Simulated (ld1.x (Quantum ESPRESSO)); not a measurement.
**Pseudopotential generation for tellurium: TM, PBE**

Aim: build the potential from the settings below, then test how well it stands in for the atom: other configurations, scattering, ghost states and the plane-wave cutoff that it needs.

The numbers are computed with ld1.x (Quantum ESPRESSO) 7.5 (PBE, scalar-relativistic, spin-unpolarised reference atom).

## (1) Starting point

The settings as typed:

```json
{"element": "tellurium (Te, Z = 52)", "type": "norm-conserving Troullier–Martins (Kleinman–Bylander form)", "frozen core": "[Kr]", "valence charge": "16", "reference configuration": "4d10 5s2 5p4", "partial waves": "5s (bound): rc 1.75 bohr; 5p (bound): rc 2.30 bohr; 4d (bound): rc 1.20 bohr", "local potential": "the d channel", "core correction": "not asked for"}
```

## (2) The generation run

Te.in

```
 &input
   title='Te', zed=52., rel=1, dft='PBE', iswitch=3,
   config='[Kr] 4d10 5s2 5p4',
   nld=3, rlderiv=2.50, eminld=-5.0, emaxld=5.0, deld=0.02
 /
 &inputp
   pseudotype=2, tm=.true., lloc=2,
   nlcc=.false.,
   file_pseudopw='Te.UPF', file_wfcaegen='ae.wfc', file_wfcncgen='nc.wfc', file_beta='beta', file_chi='chi'
 /
3
5S  1  0   2.00   0.00  1.75  1.75  0.0
5P  2  1   4.00   0.00  2.30  2.30  0.0
4D  3  2  10.00   0.00  1.20  1.20  0.0
 &test
   configts(1)='4d10 5s2 5p4'
 /
```

Run with:

```bash
ld1.x < Te.in > Te.out
```

Output in Te.out (without the banner and most projector matrices):

```text
     Program LD1 v.7.5
     --------------------------- All-electron run ----------------------------

     Te
     scalar relativistic calculation

     atomic number is 52.00
     dft =PBE   lsd =0 sic =0 latt =0  beta=0.20 tr2=1.0E-14
     Exchange-correlation= PBE
                           (   1   4   3   4   0   0   0)
     mesh =1245 r(mesh) =  99.36066 a.u. xmin = -7.00 dx = 0.01250
     1 Ry =  13.60569312 eV, c = 137.03599908

     n l     nl                  e(Ry)          e(Ha)          e(eV)
     1 0     1S 1( 2.00)     -2324.7109     -1162.3555    -31629.3034
     2 0     2S 1( 2.00)      -356.4935      -178.2468     -4850.3414
     2 1     2P 1( 6.00)      -320.0125      -160.0062     -4353.9918
     3 0     3S 1( 2.00)       -70.9437       -35.4718      -965.2379
     3 1     3P 1( 6.00)       -59.0864       -29.5432      -803.9118
     4 0     4S 1( 2.00)       -12.0823        -6.0411      -164.3877
     4 1     4P 1( 6.00)        -8.4089        -4.2045      -114.4091
     3 2     3D 1(10.00)       -41.1631       -20.5816      -560.0531
     4 2     4D 1(10.00)        -3.0615        -1.5307       -41.6533
     5 0     5S 1( 2.00)        -1.1104        -0.5552       -15.1083
     5 1     5P 1( 4.00)        -0.4375        -0.2188        -5.9531

     final scf error:  2.9E-15 reached in  25 iterations

     Etot =  -13588.969734 Ry,   -6794.484867 Ha, -184887.352059 eV

     Ekin =   14238.138353 Ry,    7119.069177 Ha,  193719.741078 eV
     Encl =  -32872.472217 Ry,  -16436.236108 Ha, -447252.769178 eV
     Eh   =    5396.402958 Ry,    2698.201479 Ha,   73421.802621 eV
     Exc  =    -351.038829 Ry,    -175.519414 Ha,   -4776.126579 eV

     normalization and overlap integrals

     s(1S/1S) =  1.000000  <r> =   0.0278  <r2> =    0.0010  r(max) =   0.0178
     s(2S/2S) =  1.000000  <r> =   0.1198  <r2> =    0.0169  r(max) =   0.1014
     s(2P/2P) =  1.000000  <r> =   0.1048  <r2> =    0.0134  r(max) =   0.0810
     s(3S/3S) =  1.000000  <r> =   0.3221  <r2> =    0.1186  r(max) =   0.2934
     s(3P/3P) =  1.000000  <r> =   0.3202  <r2> =    0.1189  r(max) =   0.2861
     s(4S/4S) =  1.000000  <r> =   0.7646  <r2> =    0.6608  r(max) =   0.7038
     s(4P/4P) =  1.000000  <r> =   0.8211  <r2> =    0.7688  r(max) =   0.7399
     s(3D/3D) =  1.000000  <r> =   0.2968  <r2> =    0.1043  r(max) =   0.2372
     s(4D/4D) =  1.000000  <r> =   0.9718  <r2> =    1.1108  r(max) =   0.8076
     s(5S/5S) =  1.000000  <r> =   2.0856  <r2> =    4.9430  r(max) =   1.7972
     s(5P/5P) =  1.000000  <r> =   2.6718  <r2> =    8.2888  r(max) =   2.1679

     ------------------------ End of All-electron run ------------------------

     --------------------- Generating NC pseudopotential ---------------------

      Generating local pot.: lloc=2, matching radius rcloc =   1.2000

      Wfc   5S  rcut= 1.731  Using Troullier-Martins method

      Wfc   5P  rcut= 2.279  Using Troullier-Martins method

     ------------------- End of pseudopotential generation -------------------

     [... the all-electron block is printed once more ...]


     Computing logarithmic derivative in   2.50309
     Computing logarithmic derivative in   2.50309
     Computing the partial wave expansion
     R is outside the sphere for l=    0 j= 0.00
     R is outside the sphere for l=    1 j= 0.00
       no projector for channel:   2

     ---------------------- Testing the pseudopotential ----------------------

     Te
     scalar relativistic calculation

     atomic number is 52.00   valence charge is 16.00
     dft =PBE   lsd =0 sic =0 latt =0  beta=0.20 tr2=1.0E-14
     mesh =1245 r(mesh) =  99.36066 xmin = -7.00 dx = 0.01250

     n l     nl             e AE (Ry)        e PS (Ry)    De AE-PS (Ry)
     3 2     4D   1(10.00)       -3.06146       -3.06150        0.00004
     1 0     5S   1( 2.00)       -1.11044       -1.11044        0.00001
     2 1     5P   1( 4.00)       -0.43754       -0.43755        0.00000

     eps = 7.1E-15  iter = 28

     Etot =  -13588.969734 Ry,   -6794.484867 Ha, -184887.352059 eV
     Etotps =  -188.594089 Ry,     -94.297044 Ha,   -2565.953295 eV

     Ekin =     129.107299 Ry,      64.553649 Ha,    1756.594289 eV
     Encl =    -462.637696 Ry,    -231.318848 Ha,   -6294.506519 eV
     Ehrt =     159.978790 Ry,      79.989395 Ha,    2176.622321 eV
     Ecxc =     -19.869094 Ry,      -9.934547 Ha,    -270.332801 eV
     Epseu=       4.826613 Ry,       2.413306 Ha,      65.669415 eV

     ---------------------- End of pseudopotential test ----------------------
```

Run time: 1.3 s. Hardware: 1 thread of Neoverse-V2, shared host. (Generation and the later configuration tests together.)

Partial waves on a coarse radial grid (AE all-electron, PS pseudo):

```tsv
r (bohr)	4d AE	4d PS
0.115	-0.4266	0.0171
0.230	-0.5496	0.1229
0.345	-0.0948	0.3465
0.460	0.4480	0.6372
0.575	0.8421	0.9011
0.690	1.0504	1.0657
0.805	1.1110	1.1155
0.920	1.0766	1.0779
1.035	0.9904	0.9905
1.150	0.8813	0.8813
1.265	0.7670	0.7670
1.380	0.6573	0.6573
1.495	0.5573	0.5573
1.610	0.4689	0.4689
1.725	0.3923	0.3923
1.840	0.3268	0.3268
1.955	0.2713	0.2713
2.070	0.2246	0.2246
2.185	0.1856	0.1856
2.300	0.1530	0.1530
2.415	0.1260	0.1260
2.530	0.1036	0.1036
2.645	0.0851	0.0851
2.760	0.0698	0.0698
2.875	0.0573	0.0573
2.990	0.0469	0.0469
```

## (3) Testing the new file in other configurations

Te.test.in

```
 &input
   title='Te', zed=52., rel=1, dft='PBE', iswitch=2,
   config='[Kr] 4d10 5s2 5p4'
 /
 &test
   file_pseudo='Te.UPF', nconf=8,
   configts(1)='4d10 5s2 5p4',
   configts(2)='4d10 5s2 5p3',
   configts(3)='4d10 5s2 5p2',
   configts(4)='4d10 5s2 5p1',
   configts(5)='4d10 5s1 5p5',
   configts(6)='4d9 5s2 5p4',
   configts(7)='4d9 5s2 5p5',
   configts(8)='4d10 5s2 5p0'
 /
```

Run with:

```bash
ld1.x < Te.test.in > Te.test.out
```

Te.test.out, the pseudopotential blocks, each with the warnings that came before it:

```text
     ---------------------- Testing the pseudopotential ----------------------

     Te
     scalar relativistic calculation

     atomic number is 52.00   valence charge is 16.00
     dft =PBE   lsd =0 sic =0 latt =0  beta=0.20 tr2=1.0E-14
     mesh =1245 r(mesh) =  99.36066 xmin = -7.00 dx = 0.01250

     n l     nl             e AE (Ry)        e PS (Ry)    De AE-PS (Ry)
     3 2     4D   1(10.00)       -3.06146       -3.06150        0.00004
     1 0     5S   1( 2.00)       -1.11044       -1.11044        0.00001
     2 1     5P   1( 4.00)       -0.43754       -0.43755        0.00000

     eps = 8.3E-15  iter = 28

     Etot =  -13588.969734 Ry,   -6794.484867 Ha, -184887.352059 eV
     Etotps =  -188.594089 Ry,     -94.297044 Ha,   -2565.953295 eV

     Ekin =     129.107299 Ry,      64.553649 Ha,    1756.594289 eV
     Encl =    -462.637696 Ry,    -231.318848 Ha,   -6294.506519 eV
     Ehrt =     159.978790 Ry,      79.989395 Ha,    2176.622321 eV
     Ecxc =     -19.869094 Ry,      -9.934547 Ha,    -270.332801 eV
     Epseu=       4.826613 Ry,       2.413306 Ha,      65.669415 eV

     ---------------------- End of pseudopotential test ----------------------

     ---------------------- Testing the pseudopotential ----------------------

     Te
     [...]
     n l     nl             e AE (Ry)        e PS (Ry)    De AE-PS (Ry)
     3 2     4D   1(10.00)       -3.72467       -3.72069       -0.00398
     1 0     5S   1( 2.00)       -1.72300       -1.72251       -0.00049
     2 1     5P   1( 3.00)       -1.00564       -1.00543       -0.00022

     eps = 9.6E-15  iter = 19

     Etot =  -13588.254684 Ry,   -6794.127342 Ha, -184877.623306 eV
     Etotps =  -187.878951 Ry,     -93.939475 Ha,   -2556.223351 eV
     dEtot_ae =       0.715050 Ry
     dEtot_ps =       0.715138 Ry,   Delta E=      -0.000088 Ry

     [...]
     ---------------------- End of pseudopotential test ----------------------

     ---------------------- Testing the pseudopotential ----------------------

     Te
     [...]
     n l     nl             e AE (Ry)        e PS (Ry)    De AE-PS (Ry)
     3 2     4D   1(10.00)       -4.48250       -4.47161       -0.01088  !
     1 0     5S   1( 2.00)       -2.40445       -2.40301       -0.00144
     2 1     5P   1( 2.00)       -1.63930       -1.63853       -0.00076

     eps = 8.1E-15  iter = 23

     Etot =  -13586.937253 Ry,   -6793.468626 Ha, -184859.698745 eV
     Etotps =  -186.561626 Ry,     -93.280813 Ha,   -2538.300232 eV
     dEtot_ae =       2.032481 Ry
     dEtot_ps =       2.032463 Ry,   Delta E=       0.000019 Ry

     [...]
     ---------------------- End of pseudopotential test ----------------------

     ---------------------- Testing the pseudopotential ----------------------

     Te
     [...]
     n l     nl             e AE (Ry)        e PS (Ry)    De AE-PS (Ry)
     3 2     4D   1(10.00)       -5.31680       -5.29583       -0.02097  !
     1 0     5S   1( 2.00)       -3.13782       -3.13466       -0.00315
     2 1     5P   1( 1.00)       -2.32305       -2.32105       -0.00200

     eps = 2.0E-15  iter = 23

     Etot =  -13584.960316 Ry,   -6792.480158 Ha, -184832.801151 eV
     Etotps =  -184.585461 Ry,     -92.292731 Ha,   -2511.413138 eV
     dEtot_ae =       4.009418 Ry
     dEtot_ps =       4.008628 Ry,   Delta E=       0.000790 Ry

     [...]
     ---------------------- End of pseudopotential test ----------------------

     ---------------------- Testing the pseudopotential ----------------------

     Te
     [...]
     n l     nl             e AE (Ry)        e PS (Ry)    De AE-PS (Ry)
     3 2     4D   1(10.00)       -3.16026       -3.16218        0.00192
     1 0     5S   1( 1.00)       -1.16552       -1.16541       -0.00012
     2 1     5P   1( 5.00)       -0.47804       -0.47784       -0.00020

     eps = 6.8E-15  iter = 30

     Etot =  -13588.289507 Ry,   -6794.144754 Ha, -184878.097105 eV
     Etotps =  -187.913772 Ry,     -93.956886 Ha,   -2556.697120 eV
     dEtot_ae =       0.680227 Ry
     dEtot_ps =       0.680316 Ry,   Delta E=      -0.000090 Ry

     [...]
     ---------------------- End of pseudopotential test ----------------------

     ---------------------- Testing the pseudopotential ----------------------

     Te
     [...]
     n l     nl             e AE (Ry)        e PS (Ry)    De AE-PS (Ry)
     3 2     4D   1( 9.00)       -4.20658       -4.24217        0.03559  !
     1 0     5S   1( 2.00)       -1.88482       -1.88234       -0.00248
     2 1     5P   1( 4.00)       -1.11336       -1.10740       -0.00596  !

     eps = 3.7E-15  iter = 18

     Etot =  -13585.349634 Ry,   -6792.674817 Ha, -184838.098092 eV
     Etotps =  -184.954999 Ry,     -92.477499 Ha,   -2516.440955 eV
     dEtot_ae =       3.620100 Ry
     dEtot_ps =       3.639090 Ry,   Delta E=      -0.018990 Ry

     [...]
     ---------------------- End of pseudopotential test ----------------------

     ---------------------- Testing the pseudopotential ----------------------

     Te
     [...]
     n l     nl             e AE (Ry)        e PS (Ry)    De AE-PS (Ry)
     3 2     4D   1( 9.00)       -3.51714       -3.56063        0.04349  !
     1 0     5S   1( 2.00)       -1.24575       -1.24596        0.00020
     2 1     5P   1( 5.00)       -0.51555       -0.51237       -0.00318

     eps = 1.5E-15  iter = 22

     Etot =  -13586.157940 Ry,   -6793.078970 Ha, -184849.095647 eV
     Etotps =  -185.758975 Ry,     -92.879487 Ha,   -2527.379606 eV
     dEtot_ae =       2.811794 Ry
     dEtot_ps =       2.835114 Ry,   Delta E=      -0.023319 Ry

     [...]
     ---------------------- End of pseudopotential test ----------------------

     Warning: n=2, l=1 expected 0 nodes, found 1
     ---------------------- Testing the pseudopotential ----------------------

     Te
     [...]
     n l     nl             e AE (Ry)        e PS (Ry)    De AE-PS (Ry)
     3 2     4D   1(10.00)       -6.21646       -6.18179       -0.03468  !
     1 0     5S   1( 2.00)       -3.91293       -3.90647       -0.00646  !
     2 1     5P   1( 0.00)       -3.04765       -3.05043        0.00278

     eps = 9.2E-15  iter = 35

     Etot =  -13582.278844 Ry,   -6791.139422 Ha, -184796.317860 eV
     Etotps =  -181.906509 Ry,     -90.953255 Ha,   -2474.964139 eV
     dEtot_ae =       6.690890 Ry
     dEtot_ps =       6.687580 Ry,   Delta E=       0.003311 Ry

     [...]
     ---------------------- End of pseudopotential test ----------------------
```

Excitation and ionisation energies from 4d10 5s2 5p4, with the error of the potential. A star marks tests that logged a warning.

| valence configuration | charge | ΔE all-electron (eV) | error AE − PS (meV) |
| --- | --- | --- | --- |
| 4d10 5s2 5p3 | +1 | 9.729 | -1.2 |
| 4d10 5s2 5p2 | +2 | 27.653 | +0.3 |
| 4d10 5s2 5p1 | +3 | 54.551 | +11 |
| 4d10 5s1 5p5 | 0 | 9.255 | -1.2 |
| 4d9 5s2 5p4 | +1 | 49.254 | -258 |
| 4d9 5s2 5p5 | 0 | 38.256 | -317 |
| 4d10 5s2 5p0 * | +4 | 91.034 | +45 |

## (4) Scattering by logarithmic derivatives

Taken from the files of the generation run. The phase is arctan(r·u′/u) with u = r·R, unwrapped, with energies in Ry. A pole is an energy at which the radial function vanishes at the test radius. The pseudo phase is shifted by a multiple of π to meet the all-electron one at the reference energy. Levels narrower than the energy grid can be missing from the poles. The last column is the largest difference on the grid between −1 and +1 Ry.

| channel | radius (bohr) | reference (Ry) | poles AE | poles PS | window around the reference with phases within 0.05 rad (Ry) | largest difference near zero (rad) |
| --- | --- | --- | --- | --- | --- | --- |
| s | 2.50 | -1.11 | 0.13 | 0.10 | below 2.0 | 0.013 |
| p | 2.50 | -0.44 | 1.52 | 1.47 | below 3.7 | 0.003 |
| d | 2.50 | -3.06 | -3.02, 3.94 | -3.02, 3.93 | the whole range | 0.001 |

Phases (rad) along the scan:

```tsv
E (Ry)	s AE	s PS	d AE	d PS
-5.00	1.356	1.355	1.385	1.385
-4.48	1.336	1.336	1.372	1.372
-3.96	1.310	1.309	1.352	1.352
-3.44	1.272	1.271	1.306	1.306
-2.92	1.210	1.209	-1.697	-1.697
-2.40	1.092	1.089	-1.794	-1.794
-1.88	0.766	0.762	-1.833	-1.833
-1.36	-0.440	-0.441	-1.877	-1.877
-0.84	-1.259	-1.260	-1.938	-1.938
-0.32	-1.480	-1.483	-2.037	-2.037
0.20	-1.581	-1.586	-2.231	-2.231
0.72	-1.647	-1.656	-2.712	-2.712
1.24	-1.701	-1.719	-3.668	-3.669
1.76	-1.757	-1.793	-4.244	-4.245
2.28	-1.826	-1.908	-4.471	-4.471
2.80	-1.927	-2.180	-4.584	-4.584
3.32	-2.114	-3.221	-4.654	-4.654
3.84	-2.564	-4.252	-4.704	-4.704
4.36	-3.513	-4.521	-4.745	-4.746
4.88	-4.133	-4.636	-4.783	-4.784
```

## (5) Plane-wave convergence, by spherical Bessel functions

This step uses the generator's waves and projectors in a separate script. Basis: spherical Bessel functions vanishing at 20 bohr, q² up to the cutoff; potential fixed at the reference.

All-electron valence levels (Ry): 5s -1.1104, 5p -0.4375, 4d -3.0615. The lowest levels of each channel (Ry) by cutoff; the last column sums, over occupied levels, occupation times the distance from the level at 400 Ry. A positive value at high cutoff is not a bound level.

```tsv
cutoff (Ry)	s #1	s #2	p #1	p #2	d #1	f #1	Σ f·Δε (mRy)
8	-1.8101	-1.0113	-0.4304	0.0250	-0.1195	0.1128	29647.6
21	-12.0544	-1.1026	-0.4394	0.0236	-1.2331	0.1128	18306.9
45	-16.6652	-1.1101	-5.2315	-0.4375	-2.6176	0.1128	4440.2
70	-17.0194	-1.1104	-6.0277	-0.4375	-3.0089	0.1128	526.1
110	-17.0327	-1.1104	-6.1290	-0.4375	-3.0608	0.1128	7.1
120	-17.0331	-1.1104	-6.1291	-0.4375	-3.0612	0.1128	2.9
180	-17.0355	-1.1104	-6.1300	-0.4375	-3.0614	0.1128	0.7
230	-17.0356	-1.1104	-6.1303	-0.4375	-3.0615	0.1128	0.0
400	-17.0356	-1.1104	-6.1303	-0.4375	-3.0615	0.1128	0.0
```

The sum stays within 10 mRy from 110 Ry and within 1 mRy from 180 Ry. The sum leaves out empty levels, which can need more. Ghost test: ghost states, bound below the all-electron valence or empty levels of the same l: s at -231.8 eV, p at -83.4 eV.

## (6) Results

```
                                                quantity                            value
               cutoffs for 10 and 1 mRy, occupied levels                110 Ry and 180 Ry
                                            bound ghosts  s at -231.78 eV, p at -83.41 eV
                            largest test error (AE − PS)        -317 meV, for 4d9 5s2 5p5
largest phase difference near zero energy, channels read                        0.013 rad
```

What this shows: It has a bound ghost (s, p), a state that the atom doesn't have, and that rules the file out. The worst unpolarised test, 4d9 5s2 5p5, is off by 317 meV on 38.3 eV; by total energies transferability rates as poor. By its cutoff, 110 Ry for the looser tolerance, it is hard. The slowest occupied level is 4d: taken alone it needs 110 Ry to come within 1 mRy, against 35 Ry for 5s. Near zero energy the phases of the channels with partial waves agree within 0.013 rad. These are tests on the free atom; a crystal test is still owed.
